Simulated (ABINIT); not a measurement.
GdO:

```
Gd O
1.0
     2.80181    0.00000    0.00000
     0.00000    2.80181    0.00000
     0.00000    0.00000    2.80181
Gd O
1 1
Cartesian
  0.0000 0.0000 0.0000
  1.4009 1.4009 1.4009
```

The cell comes from a database or a generator and needn't be the stable form of this composition.

Base run:

| Quantity | Value |
| --- | --- |
| Program | ABINIT 10.8.3 (patched build) |
| Functional | PBEsol |
| Potentials or basis | unnamed-code PAW PBE default generated set, frozen core |
| Cutoff | 435 eV |
| k mesh | 7 × 7 × 7 |
| Occupations | gaussian, width 0.05 eV |
| Spin | collinear spin, ferromagnetic start |
| Starting moments | [7.0, 0.0] μB |
| Hubbard terms | Gd f U = 3 eV |

Its results: band gap on the k mesh none (metal or under the smearing width); pressure 38.8 GPa; net moment 7.22 μB per cell; site moments Gd +7.16; O -0.01 μB.

Question: The run is repeated on the same cell with these changes: functional from PBEsol to PBE. What comes out?

Answer: Band gap on the k mesh none (metal or under the smearing width); pressure 49.6 GPa; net moment 7.22 μB per cell; site moments Gd +7.16; O -0.01 μB.

PBE binds less tightly than PBEsol, so the same cell stands under more pressure.

Caveats: the pressure on the cell as given is tens of GPa; spin-orbit coupling is left out, which moves the levels of the heavy elements; a cell with one magnetic atom can't hold antiferromagnetic order, which such compounds often take; the PAW data sets were made with another functional, which shifts forces and pressure a little (some runs).

Wall time of the runs with 2 atoms in the input: PBE+U single point, 1.8 min; PBEsol+U single point, 2.3 min. They ran on one thread of Arm Neoverse V2. Launch command: `abinit run.abi > log 2>&1`. This isn't a like-for-like benchmark. The hosts were shared with other jobs.
